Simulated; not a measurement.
# Co3O4: the cost of one run

Program: an electronic-structure code. Level of theory: DFT PBE+U (U_eff = 3.3 eV on Co 3d), scalar-relativistic, plane waves, PAW. These are calculated values, not measurements.

The COD entry's cell or inner coordinates are ideal or old and differ from later refinements, so a difference from it is no clean test against experiment.

### 1 Starting point

It takes space group Fd-3m (No. 227, cubic). The conventional cell has a = 8.163 Å, b = 8.163 Å, c = 8.163 Å, α = 90.00°, β = 90.00°, γ = 90.00°. Co (site symmetry -3m) has 6 O at 1.93 Å as nearest neighbours. Co (site symmetry -43m) is surrounded by 4 O at 1.97 Å. O (site symmetry 3m) is surrounded by 4 Co at 1.93 to 1.97 Å.

As a file:

```
CELL_PARAMETERS angstrom
0.00000 4.08139 4.08139
4.08139 0.00000 4.08139
4.08139 4.08139 0.00000
ATOMIC_POSITIONS crystal
Co 0.62500 0.62500 0.62500
Co 0.12500 0.62500 0.62500
Co 0.62500 0.62500 0.12500
Co 0.62500 0.12500 0.62500
Co 0.00000 0.00000 0.00000
Co 0.25000 0.25000 0.25000
O 0.38911 0.38911 0.38911
O 0.41734 0.86089 0.86089
O 0.38911 0.38911 0.83266
O 0.86089 0.41734 0.86089
O 0.83266 0.38911 0.38911
O 0.86089 0.86089 0.86089
O 0.38911 0.83266 0.38911
O 0.86089 0.86089 0.41734
```

An earlier run at PBE+U (U_eff = 3.3 eV on Co 3d) left this cell at 9.712 Å³/atom and 0.00 GPa (6×6×6 mesh).

### 2 Coarse mesh, to find the state of the open shells

input.yaml

```yaml
crystal:
  lattice:
    - [0.0, 4.0813903876, 4.0813903876]
    - [4.0813903876, 0.0, 4.0813903876]
    - [4.0813903876, 4.0813903876, 0.0]
  atoms:
    - { symbol: Co, position: [0.625, 0.625, 0.625], spin: 4.0 }
    - { symbol: Co, position: [0.125, 0.625, 0.625], spin: 4.0 }
    - { symbol: Co, position: [0.625, 0.625, 0.125], spin: 4.0 }
    - { symbol: Co, position: [0.625, 0.125, 0.625], spin: 4.0 }
    - { symbol: Co, position: [0.0, 0.0, 0.0], spin: -4.0 }
    - { symbol: Co, position: [0.25, 0.25, 0.25], spin: -4.0 }
    - { symbol: O, position: [0.389112613, 0.389112613, 0.389112613] }
    - { symbol: O, position: [0.417337839, 0.860887387, 0.860887387] }
    - { symbol: O, position: [0.389112613, 0.389112613, 0.832662161] }
    - { symbol: O, position: [0.860887387, 0.417337839, 0.860887387] }
    - { symbol: O, position: [0.832662161, 0.389112613, 0.389112613] }
    - { symbol: O, position: [0.860887387, 0.860887387, 0.860887387] }
    - { symbol: O, position: [0.389112613, 0.832662161, 0.389112613] }
    - { symbol: O, position: [0.860887387, 0.860887387, 0.417337839] }
basis:
  ecutwfc: 420
  ecutrho_ratio: 4
kpoints:
  mp_grid: { grid: [3, 3, 3] }
hamiltonian:
  xc: pbe
  hubbard: { sites: [{ species: Co, l: d, u_eff: 3.3 }] }
scf:
  occupations: { method: gaussian, width: 0.05 }
output:
  forces: true
  stress: true
  eigenvalues: true
  populations: true
  hubbard: { sites: [{ species: Co, l: d }] }
magnetization:
  spin_polarized: true
```

On the command line:

```
$ dft run input.yaml --threads 8 --pin off --max-ram 22528MiB --backend cpu --events-out ev --progress --plain --runs-dir out
```

What time and memory should one allow on 8 threads of Intel Xeon at 2.70GHz, shared host?

About 2.1 min, with a peak of 2 GiB.
